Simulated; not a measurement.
# HfSc2N2: from a guess to a relaxed structure, part 3 of 3

The task: take a trial cell of HfSc2N2 to zero force and stress.

DFT PBE, scalar-relativistic, plane waves, PAW.

## 6. Changed: occupations.width 0.025, chi_scale 0.3

The input, input.yaml:

```yaml
crystal:
  lattice:
    - [-1.7821293083, 1.7821293083, 5.3259045372]
    - [1.7821293083, -1.7821293083, 5.3259045372]
    - [1.7821293083, 1.7821293083, -5.3259045372]
  atoms:
    - { symbol: Hf, position: [0.0, 0.0, 0.0] }
    - { symbol: Sc, position: [0.75, 0.25, 0.5] }
    - { symbol: Sc, position: [0.25, 0.75, 0.5] }
    - { symbol: "N", position: [0.3771682028, 0.3771682028, 0.0] }
    - { symbol: "N", position: [0.6228317972, 0.6228317972, 0.0] }
basis:
  ecutwfc: 420
kpoints:
  mp_grid: { grid: [14, 14, 14] }
hamiltonian:
  xc: pbe
scf:
  occupations: { method: gaussian, width: 0.025 }
  initial_density: { chi_scale: 0.3 }
output:
  forces: true
  eigenvalues: true
  stress: true
```

On the command line:

```console
$ dft run input.yaml --threads 1 --pin off --max-ram 2560MiB --backend cpu --events-out ev --progress --plain --runs-dir out
```

The log of the run (excerpt; [...] marks lines left out):

```text
Warning: RAYON_NUM_THREADS=1 ignored (pool sized by the plan → 1); use --threads N
[...]
Pseudopotentials: kind: paw
Pseudopotential: Hf, paw, valence charge 26, recommended cutoff 420 eV (normal), Hf.paw
Pseudopotential: Sc, paw, valence charge 11, recommended cutoff 420 eV (normal), Sc.paw
Pseudopotential: N, paw, valence charge 5, recommended cutoff 420 eV (normal), N.paw
Functional definition: PBE
[...]
Crystal: 5 atoms, lattice volume = 67.660 Å³
[...]
  atom   2  Sc     0.00000000     0.00000000     0.00000000
  atom   3  Sc    -0.00000000     0.00000000    -0.00000000
  atom   4  N      0.00000000     0.00000000     0.00039043
  atom   5  N     -0.00000000    -0.00000000    -0.00039043
[...]
--- Stress (GPa, compression-positive) ---
       -0.049459       0.000000       0.000000
        0.000000      -0.049459      -0.000000
        0.000000      -0.000000      -0.037562
  P = ⅓ Tr σ = -0.0455 GPa (-0.455 kbar)
--- Band table (eV; the first three rows and the last of 244) ---
[...]
```

It took 41 s on 1 thread of Arm Neoverse V2, shared host; peak memory 0.64 GiB.

```tsv
run	ending	energy change	pressure (GPa)	gap (eV)	force (eV/Å)	cycles	time
step 5	converged	0	0.0	0.00	0.00	-	4.2 min
variant	converged	+0.1 meV/atom (σ→0)	0.0	0.00	0.00	11	41 s
```

Changing the smearing and start leaves the energy as it was (+0.1 meV/atom).

## 7. Results

The summary covers parts 1 to 3. Changes of volume or cell count from the first structure of part 1.

| quantity | value |
| --- | --- |
| symmetry at the end (tolerance 0.05 Å) | space group I4/mmm (No. 139) |
| conventional cell | a = 3.564 Å, b = 3.564 Å, c = 10.652 Å, α = 90.00°, β = 90.00°, γ = 90.00° |
| volume | 13.53 Å³/atom |
| energy over the elements (uncorrected; H, N, O, F and Cl as molecules) | -0.16 eV/atom |
| gap on the mesh | none (metal) |

In words: The space group I4/mmm (No. 139) is kept, and the volume per atom shrinks by 6.4 % from the first guess. A negative formation energy is needed for stability but isn't enough; other structures and compounds were not set against it here. No finished test with a distortion of lower symmetry is shown, so the end may be a saddle point. Spin-orbit coupling is left out for Hf. Other magnetic orders were not searched.
